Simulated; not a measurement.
# Sn2SeS: levels at named points, part 3 of 4

Aim: the gap, band edges and levels at named points of Sn2SeS.

DFT PBE+D3(BJ), scalar-relativistic, plane waves, PAW.

**4. Relaxing cell and atoms**

Contents of input.yaml:

```yaml
crystal:
  lattice:
    - [11.3796006988, 0.0, -0.0136986837]
    - [0.0, 8.1872645979, 0.0]
    - [-0.0053499238, 0.0, 4.3006295358]
  atoms:
    - { symbol: Sn, position: [0.124578262, 0.1338255796, 0.0905103256] }
    - { symbol: Sn, position: [0.124578262, 0.6161744204, 0.0905103256] }
    - { symbol: Sn, position: [0.380758672, 0.375, 0.6077061975] }
    - { symbol: Sn, position: [0.3819608546, 0.875, 0.6142308893] }
    - { symbol: Sn, position: [0.6141646711, 0.1331789848, 0.3960941125] }
    - { symbol: Sn, position: [0.6141646711, 0.6168210152, 0.3960941125] }
    - { symbol: Sn, position: [0.8781306522, 0.375, 0.9219341426] }
    - { symbol: Sn, position: [0.8820805544, 0.875, 0.9161024898] }
    - { symbol: S, position: [0.3539248377, 0.1263993193, 0.0158756157] }
    - { symbol: S, position: [0.3539248377, 0.6236006807, 0.0158756157] }
    - { symbol: S, position: [0.1526695463, 0.375, 0.5132815312] }
    - { symbol: Se, position: [0.1418769816, 0.875, 0.5215234808] }
    - { symbol: Se, position: [0.8555420876, 0.1262502399, 0.4751439666] }
    - { symbol: Se, position: [0.8555420876, 0.6237497601, 0.4751439666] }
    - { symbol: S, position: [0.6465961953, 0.375, 0.9796200734] }
    - { symbol: Se, position: [0.6395068266, 0.875, 0.9703531543] }
basis:
  ecutwfc: 420
kpoints:
  mp_grid: { grid: [4, 4, 6] }
hamiltonian:
  xc: pbe
  dispersion: d3bj
scf:
  occupations: { method: gaussian, width: 0.02 }
output:
  forces: true
  stress: true
  eigenvalues: true
relax:
  adjacent_minimum: "off"
  f_tol: 0.005
  max_steps: 80
  cell: { stress_tol: 0.05 }
```

Command:

```sh
> dft run input.yaml --threads 4 --pin off --max-ram 10240MiB --backend cpu --events-out ev --progress --plain --runs-dir out
```

The program printed:

```text
Warning: RAYON_NUM_THREADS=4 ignored (pool sized by the plan → 4); use --threads N
Engine: dft, aarch64-unknown-linux-gnu
Pseudopotentials: kind: paw
Pseudopotential: Sn, paw, valence charge 14, recommended cutoff 420 eV (normal), Sn.paw
Pseudopotential: S, paw, valence charge 6, recommended cutoff 420 eV (normal), S.paw
Pseudopotential: Se, paw, valence charge 16, recommended cutoff 420 eV (normal), Se.paw
Functional definition: PBE
  parameter kappa = 0.804
  parameter beta = 0.06672455060314922
  exchange = pbe_x(kappa = kappa, mu = beta*pi^2/3)
  correlation = pbe_c(beta = beta)
Crystal: 16 atoms, lattice volume = 400.680 Å³
Basis set: ecut = 420 eV, 7847 PW (Γ), exchange–correlation on 160×120×60 points (8 copies of the dense FFT grid, shifted against one another)
Bands: 120, of which v1, the nominal top of the filled ones, is band 100 counted from 1 (99 counted from 0)
Symmetry: 2 space group operations
Space group: Pm (ITA 6), of the structure as read, at distance tolerance 7.4e-5 Å
k-points: 42 of 96 (time reversal used)
Non-local potential: Sn, projectors of the file, l = 0: 2, l = 1: 2, l = 2: 2, l = 3: 2
Non-local potential: S, projectors of the file, l = 0: 2, l = 1: 2, l = 2: 2
Non-local potential: Se, projectors of the file, l = 0: 2, l = 1: 2, l = 2: 3, l = 3: 1
PAW form: soft (Blöchl's): semilocal exchange-correlation on the pseudo side does not see the compensation charge
PAW one-centre angular grid: Sn, 590 points (default); XC on 64 Gauss nodes
PAW one-centre angular grid: S, 110 points (default); XC on 64 Gauss nodes
PAW one-centre angular grid: Se, 590 points (default); XC on 64 Gauss nodes
Initial density: superposition of atomic densities (neutral atoms: chi_scale 0, normalization atom), corrected by the library's trained network
Initial wavefunctions: pseudopotential atomic-orbital guess
Functional: x = pbe(κ = 0.804, μ = 0.2195149727645171), c = pbe(β = 0.06672455060314922)
SCF iter   1: F=—  HF=-73690.878290 eV  |F-HF|=—  |Δ(HF+E_count)|=         —  Δρ=1.55e-3  dr2=1.98e-2  ethr=1.77e-3  ⟨swp⟩=6.0  Hψ=18956  notcnv=0  defer=88
preconditioner: auto → Resta (q_TF=auto, 2.430 Å⁻¹)  ε∞=3.0  [insulator: Δε(μ)=0.676 eV  Ē_g=16.500 eV  σ=0.020 eV  W_gap=1.00  n_scr=108 (ndim 8)  ℏωp=23.5 eV  f_vac=0.000  D(μ)=0.00/eV (n_scr^D=0)  ε∞_Penn≈3.0]
SCF iter   2: F=—  HF=-73690.871223 eV  |F-HF|=—  |Δ(HF+E_count)|=   7.07e-3  Δρ=7.64e-4  dr2=2.62e-3  ethr=9.88e-6  ⟨swp⟩=2.6  Hψ=9649  notcnv=0  defer=591
SCF iter   3: F=—  HF=-73690.871738 eV  |F-HF|=—  |Δ(HF+E_count)|=   5.15e-4  Δρ=2.85e-4  dr2=3.39e-4  ethr=1.31e-6  ⟨swp⟩=2.3  Hψ=8380  notcnv=0  defer=591
SCF iter   4: F=—  HF=-73690.871841 eV  |F-HF|=—  |Δ(HF+E_count)|=   1.03e-4  Δρ=9.75e-5  dr2=3.26e-5  ethr=1.69e-7  ⟨swp⟩=2.0  Hψ=8575  notcnv=0  defer=591
SCF iter   5: F=—  HF=-73690.871487 eV  |F-HF|=—  |Δ(HF+E_count)|=   3.54e-4  Δρ=2.08e-5  dr2=1.68e-6  ethr=1.63e-8  ⟨swp⟩=2.0  Hψ=8268  notcnv=0  defer=591
SCF iter   6: F=—  HF=-73690.871487 eV  |F-HF|=—  |Δ(HF+E_count)|=   5.27e-8  Δρ=8.40e-6  dr2=2.69e-7  ethr=8.40e-10  ⟨swp⟩=2.0  Hψ=8648  notcnv=0  defer=591
SCF iter   7: F=-73690.871487 eV  HF=-73690.871487 eV  |F-HF|=3.83e-9  |Δ(HF+E_count)|=   1.41e-7  Δρ=1.56e-6  dr2=1.23e-8  ethr=5.00e-11  ⟨swp⟩=10.0  Hψ=26008  notcnv=0
SCF 1 converged in 7 iterations: F = -73690.871487 eV  dr2 = 1.23e-8
relax step   1: F+E_penalty+E_count = -73690.87148738 eV  Δ(F+E_penalty+E_count) = +0.000e0 eV  max|allowed force component| = 2.368e-2 eV/Å  Δτ_max = 0.0000 Å  P = -0.023 GPa  Ω = 400.680 Å³  (7 SCF iters, dr2 threshold 1.00e-7 eV, accepted)
[... from here on, the SCF cycles and remarks between the steps are left out ...]
relax step   2: F+E_penalty+E_count = -73690.87233448 eV  Δ(F+E_penalty+E_count) = -8.471e-4 eV  max|allowed force component| = 3.184e-2 eV/Å  Δτ_max = 0.0187 Å  P = +0.056 GPa  Ω = 398.473 Å³  energy of the carried Pulay correction = +4.065e-4 eV  (6 SCF iters, dr2 threshold 1.04e-7 eV, accepted)
relax step   3: F+E_penalty+E_count = -73690.87404571 eV  Δ(F+E_penalty+E_count) = -1.711e-3 eV  max|allowed force component| = 2.007e-2 eV/Å  Δτ_max = 0.0130 Å  P = -0.005 GPa  Ω = 399.947 Å³  energy of the carried Pulay correction = +1.347e-4 eV  (6 SCF iters, dr2 threshold 1.35e-7 eV, accepted)
relax step   4: F+E_penalty+E_count = -73690.87403478 eV  Δ(F+E_penalty+E_count) = +1.093e-5 eV  max|allowed force component| = 2.966e-2 eV/Å  Δτ_max = 0.0299 Å  P = -0.025 GPa  Ω = 401.129 Å³  energy of the carried Pulay correction = -8.244e-5 eV  (6 SCF iters, dr2 threshold 2.52e-8 eV, accepted)
relax step   5: F+E_penalty+E_count = -73690.87497352 eV  Δ(F+E_penalty+E_count) = -9.387e-4 eV  max|allowed force component| = 8.415e-3 eV/Å  Δτ_max = 0.0096 Å  P = +0.009 GPa  Ω = 400.533 Å³  energy of the carried Pulay correction = +2.687e-5 eV  (6 SCF iters, dr2 threshold 5.50e-8 eV, accepted)
relax step   6: F+E_penalty+E_count = -73690.87501893 eV  Δ(F+E_penalty+E_count) = -4.542e-5 eV  max|allowed force component| = 4.920e-3 eV/Å  Δτ_max = 0.0040 Å  P = -0.009 GPa  Ω = 400.609 Å³  energy of the carried Pulay correction = +1.297e-5 eV  (6 SCF iters, dr2 threshold 4.43e-9 eV, accepted)
relax step   7: F+E_penalty+E_count = -73690.87501598 eV  Δ(F+E_penalty+E_count) = +2.947e-6 eV  max|allowed force component| = 4.916e-3 eV/Å  Δτ_max = 0.0000 Å  P = -0.009 GPa  Ω = 400.609 Å³  stress off target by 1.28e-2 GPa  SCF on the basis re-selected at this cell (its energy is not comparable with the rows above)  (9 SCF iters)
basis re-selected at this cell: Δ(F+E_penalty+E_count) = +2.947e-6 eV, ΔP = +0.000 GPa vs the last step (what re-selecting the basis moved, of the pressure what is left beyond the Pulay correction that the steps carried, after the strain that the cell walked since its last selection, with what the two solves' SCF thresholds leave and, on support functions, any second-order correction that the steps lacked; it is no measure of the basis error at this ecutwfc). This SCF's stress stands 1.28e-2 GPa from its target on what of the cell is left free (relax.cell.stress_tol is 5.00e-2 GPa) and its largest allowed force component is 4.92e-3 eV/Å (relax.f_tol is 5.00e-3 eV/Å): within both
dispersion: the relaxed geometry stands within reach of a switch of an atom's C6, across which e_disp changes (each atom's share, over what another start of this relaxation can change, counted as every distance, since the cell relaxes too: site 0 (Sn), some 0.03 eV, crossed with farther neighbours; site 1 (Sn), some 0.03 eV, crossed with farther neighbours; site 2 (Sn), some 0.03 eV, crossed with farther neighbours; site 3 (Sn), some 0.03 eV, crossed with farther neighbours; and 4 more; some 0.24 eV in sum): a start on the other side of the switch can end at another minimum, lower or higher, and the walk did not compare the two: the deck asks for no search across the switch (relax.adjacent_minimum is not search) (hamiltonian.dispersion, Limitations)
SCF converged after 9 iterations
Free energy (F): -73690.875016 eV
Harris-Foulkes:  -73690.875016 eV  (|F-HF|=1.46e-11)
Internal energy: -73690.875016 eV  (E = F + TS)
E sigma→0 (E₀):  -73690.875016 eV
Fermi energy:    9.256014 eV
--- Per-component energies (eV) ---
  E_band       = -2252.292934
  E_kinetic    = 2386.387854
  E_local      = -18689.514593  (includes V_loc(G=0)·N_el)
  E_nonlocal   = -2530.262023
  E_hartree    = 10024.622793
  E_xc         = -3872.301229
  E_vxc        = -1516.727413  (∫ρ·V_xc dr)
  E_paw        = -43115.800722  (= ΣΔE_a)
  E_vpaw       = -1951.419987  (= ΣTr[D̂ρ^β])
  E_aug_tail   = -0.002361  (compensation charges beyond the density's cutoff)
  E_ewald      = -17888.286647
  E_disp       = -5.718087  (pairwise vdW)
  E_smearing   = -0.000000  (= −TS)
  E_closure    = 0.000000  (closes the sum)
  Σ components = -73690.875016   (vs F -73690.875016, Δ=0.00e0)
--- Forces (eV/Å), atoms counted from 1 ---
  atom   1  Sn     0.00039462     0.00291167     0.00038673
  atom   2  Sn     0.00039462    -0.00291167     0.00038673
  atom   3  Sn    -0.00491637    -0.00000000     0.00040697
  atom   4  Sn    -0.00109576    -0.00000000     0.00167217
  atom   5  Sn     0.00145073     0.00174754    -0.00207936
  atom   6  Sn     0.00145073    -0.00174754    -0.00207936
  atom   7  Sn    -0.00017227     0.00000000    -0.00057385
  atom   8  Sn     0.00047246     0.00000000    -0.00206158
  atom   9  S     -0.00052249    -0.00004027    -0.00034856
  atom  10  S     -0.00052249     0.00004027    -0.00034856
  atom  11  S      0.00112324     0.00000000    -0.00116834
  atom  12  Se     0.00125221     0.00000000     0.00068527
  atom  13  Se    -0.00026655    -0.00064680     0.00159077
  atom  14  Se    -0.00026655     0.00064680     0.00159077
  atom  15  S      0.00096394    -0.00000000     0.00146500
  atom  16  Se     0.00025986    -0.00000000     0.00047490
  max |Σ_I F_I| component: 3.17e-7 eV/Å
--- Stress (GPa, compression-positive) ---
       -0.009195      -0.000000      -0.003215
       -0.000000      -0.006587      -0.000000
       -0.003215      -0.000000      -0.009880
  P = ⅓ Tr σ = -0.0086 GPa (-0.086 kbar)
--- Band table (eV; the first three rows and the last of 42) ---
  k-point 0: bands = ["-38.4676", "-38.4675", "-38.4656", "-38.4654", "-38.4646", "-38.4641", "-38.4579", "-38.4565", "-38.4514", "-38.4506", "-38.4506", "-38.4469", "-38.4433", "-38.4433", "-38.4427", "-38.4404", "-38.4403", "-38.4385", "-38.4375", "-38.4311", "-12.4705", "-12.4662", "-12.4523", "-12.4512", "-12.4499", "-12.4479", "-12.4456", "-12.4391", "-12.4384", "-12.4357", "-12.4321", "-12.4320", "-12.4295", "-12.4277", "-12.4237", "-12.4236", "-12.4218", "-12.4189", "-12.4155", "-12.4151", "-12.4119", "-12.4112", "-12.4107", "-12.4060", "-12.4039", "-12.3967", "-12.3959", "-12.3940", "-12.3929", "-12.3877", "-12.3806", "-12.3764", "-12.3755", "-12.3697", "-12.3645", "-12.3620", "-12.3593", "-12.3576", "-12.3500", "-12.3467", "-4.9599", "-4.5878", "-3.8791", "-3.8578", "-3.8095", "-3.7014", "-3.6867", "-3.2823", "1.0925", "1.1098", "1.6871", "1.7914", "1.8030", "2.8668", "3.2687", "4.0226", "4.1118", "5.1755", "5.2102", "5.3744", "5.4225", "5.4391", "5.8731", "5.8804", "6.3515", "6.4502", "6.5030", "6.6161", "6.7822", "6.9555", "6.9887", "7.0985", "7.1170", "7.5900", "7.8377", "7.8655", "8.1462", "8.2018", "8.2081", "8.3654", "9.6181", "9.9531", "9.9605", "10.4449", "10.4555", "10.7114", "10.7779", "11.5596", "11.5666", "11.7809", "11.9621", "12.0192", "12.1687", "12.2202", "12.4457", "12.5064", "13.2094", "13.6083", "13.7730", "13.8602"]
[... 3 lines left out ...]
--- Relaxed structure (6 steps of the walk, 6 accepted, 1 SCFs on fresh bases) ---
  F+E_penalty+E_count = -73690.87501598 eV   max|allowed force component| = 4.916e-3 eV/Å   (the final SCF, on the basis selected at the relaxed cell)
  cell:  # Å, volume = 400.6090 Å³
    - [11.322347330031516, 8.757073392394834e-18, -0.005963538230463621]
    - [6.299686006131248e-18, 8.17170728799434, -6.2529286478612325e-19]
    - [-0.002364546444225085, -3.325721027288317e-19, 4.3298371605994195]
  atoms:
    - { symbol: Sn, position: [0.1236409138317584, 0.13378519119082835, 0.09768817268053762] }
    - { symbol: Sn, position: [0.1236409138317584, 0.6162148088091716, 0.09768817268053762] }
    - { symbol: Sn, position: [0.3815913047162899, 0.375, 0.6129083119654318] }
    - { symbol: Sn, position: [0.38354920164720824, 0.875, 0.6205323689844499] }
    - { symbol: Sn, position: [0.6128048626664355, 0.1330071318533682, 0.39016783252326437] }
    - { symbol: Sn, position: [0.6128048626664355, 0.6169928681466318, 0.39016783252326437] }
    - { symbol: Sn, position: [0.8789404922363876, 0.375, 0.9150408325940514] }
    - { symbol: Sn, position: [0.8836167823461297, 0.875, 0.907826851294891] }
    - { symbol: S, position: [0.35436905543030395, 0.12708182386315472, 0.017322823137192165] }
    - { symbol: S, position: [0.35436905543030395, 0.6229181761368453, 0.017322823137192165] }
    - { symbol: S, position: [0.1520448246858438, 0.375, 0.5156297081123999] }
    - { symbol: Se, position: [0.14225791752463549, 0.875, 0.5236987200587256] }
    - { symbol: Se, position: [0.8553902640749261, 0.12660163773432884, 0.4729888843912475] }
    - { symbol: Se, position: [0.8553902640749261, 0.6233983622656711, 0.4729888843912475] }
    - { symbol: S, position: [0.6459966917390896, 0.375, 0.9787578115382043] }
    - { symbol: Se, position: [0.6395925928975673, 0.875, 0.9692699696873617] }
```

Run time: 10 min. Hardware: 4 threads of Arm Neoverse V1, shared host; peak memory 2 GiB.

Step by step:

| step | energy from step 1 (eV/cell) | largest force component (eV/Å) | pressure (GPa) | volume (Å³) |
| --- | --- | --- | --- | --- |
| 1 | 0.0000 | 0.0237 | -0.02 | 400.68 |
| 2 | -0.0008 | 0.0318 | 0.06 | 398.47 |
| 3 | -0.0026 | 0.0201 | 0.00 | 399.95 |
| 4 | -0.0025 | 0.0297 | -0.03 | 401.13 |
| 5 | -0.0035 | 0.0084 | 0.01 | 400.53 |
| 6 | -0.0035 | 0.0049 | -0.01 | 400.61 |
| 7 | -0.0035 | 0.0049 | -0.01 | 400.61 |

Step 1 is the start. Step 7 repeats the geometry before it on a plane-wave basis chosen anew for that cell, so its energy need not be comparable with the rows above.

|  | before | after | change |
| --- | --- | --- | --- |
| a (Å) | 11.380 | 11.322 | -0.5 % |
| b (Å) | 8.187 | 8.172 | -0.2 % |
| c (Å) | 4.301 | 4.330 | +0.7 % |
| β (°) | 90.14 | 90.06 | -0.1 % |
| volume (Å³/atom) | 25.04 | 25.04 | 0.0 % |
| shortest distance (Å) | 2.626 | 2.632 | +0.2 % |
| space group (0.01 Å) | Pm | Pm | same |

The run keeps the 2 symmetry operations of the start, so it could not have lowered the symmetry.

**5. Band edges over the whole zone**

Contents of input.yaml:

```yaml
crystal:
  lattice:
    - [11.32234733, 0.0, -0.0059635382]
    - [0.0, 8.171707288, 0.0]
    - [-0.0023645464, 0.0, 4.3298371606]
  atoms:
    - { symbol: Sn, position: [0.1236409138, 0.1337851912, 0.0976881727] }
    - { symbol: Sn, position: [0.1236409138, 0.6162148088, 0.0976881727] }
    - { symbol: Sn, position: [0.3815913047, 0.375, 0.612908312] }
    - { symbol: Sn, position: [0.3835492016, 0.875, 0.620532369] }
    - { symbol: Sn, position: [0.6128048627, 0.1330071319, 0.3901678325] }
    - { symbol: Sn, position: [0.6128048627, 0.6169928681, 0.3901678325] }
    - { symbol: Sn, position: [0.8789404922, 0.375, 0.9150408326] }
    - { symbol: Sn, position: [0.8836167823, 0.875, 0.9078268513] }
    - { symbol: S, position: [0.3543690554, 0.1270818239, 0.0173228231] }
    - { symbol: S, position: [0.3543690554, 0.6229181761, 0.0173228231] }
    - { symbol: S, position: [0.1520448247, 0.375, 0.5156297081] }
    - { symbol: Se, position: [0.1422579175, 0.875, 0.5236987201] }
    - { symbol: Se, position: [0.8553902641, 0.1266016377, 0.4729888844] }
    - { symbol: Se, position: [0.8553902641, 0.6233983623, 0.4729888844] }
    - { symbol: S, position: [0.6459966917, 0.375, 0.9787578115] }
    - { symbol: Se, position: [0.6395925929, 0.875, 0.9692699697] }
basis:
  ecutwfc: 420
kpoints:
  mp_grid: { grid: [4, 4, 6] }
  band_path: { path: [VBM, CBM], npoints: 2 }
hamiltonian:
  xc: pbe
  dispersion: d3bj
scf:
  occupations: { method: gaussian, width: 0.02 }
output:
  forces: true
  stress: true
  eigenvalues: true
```

Command:

```sh
> dft run input.yaml --threads 4 --pin off --max-ram 10240MiB --backend cpu --events-out ev --progress --plain --runs-dir out
```

The program printed (excerpt; [...] marks lines left out):

```text
Warning: RAYON_NUM_THREADS=4 ignored (pool sized by the plan → 4); use --threads N
[...]
[... 5 set-up lines as earlier in the session ...]
[...]
Crystal: 16 atoms, lattice volume = 400.609 Å³
[...]
  atom   5  Sn     0.00145101     0.00174324    -0.00207448
  atom   6  Sn     0.00145101    -0.00174324    -0.00207448
  atom   7  Sn    -0.00016758     0.00000000    -0.00056907
  atom   8  Sn     0.00047342     0.00000000    -0.00205819
[...]
--- Stress (GPa, compression-positive) ---
       -0.009201       0.000000      -0.003220
        0.000000      -0.006581       0.000000
       -0.003220       0.000000      -0.009868
  P = ⅓ Tr σ = -0.0085 GPa (-0.085 kbar)
--- Band table (eV; the first three rows and the last of 42) ---
[...]
```

Run time: 14 min. Hardware: 4 threads of Arm Neoverse V1, shared host; peak memory 2.6 GiB.

(Part 3 of 4 ends here.)
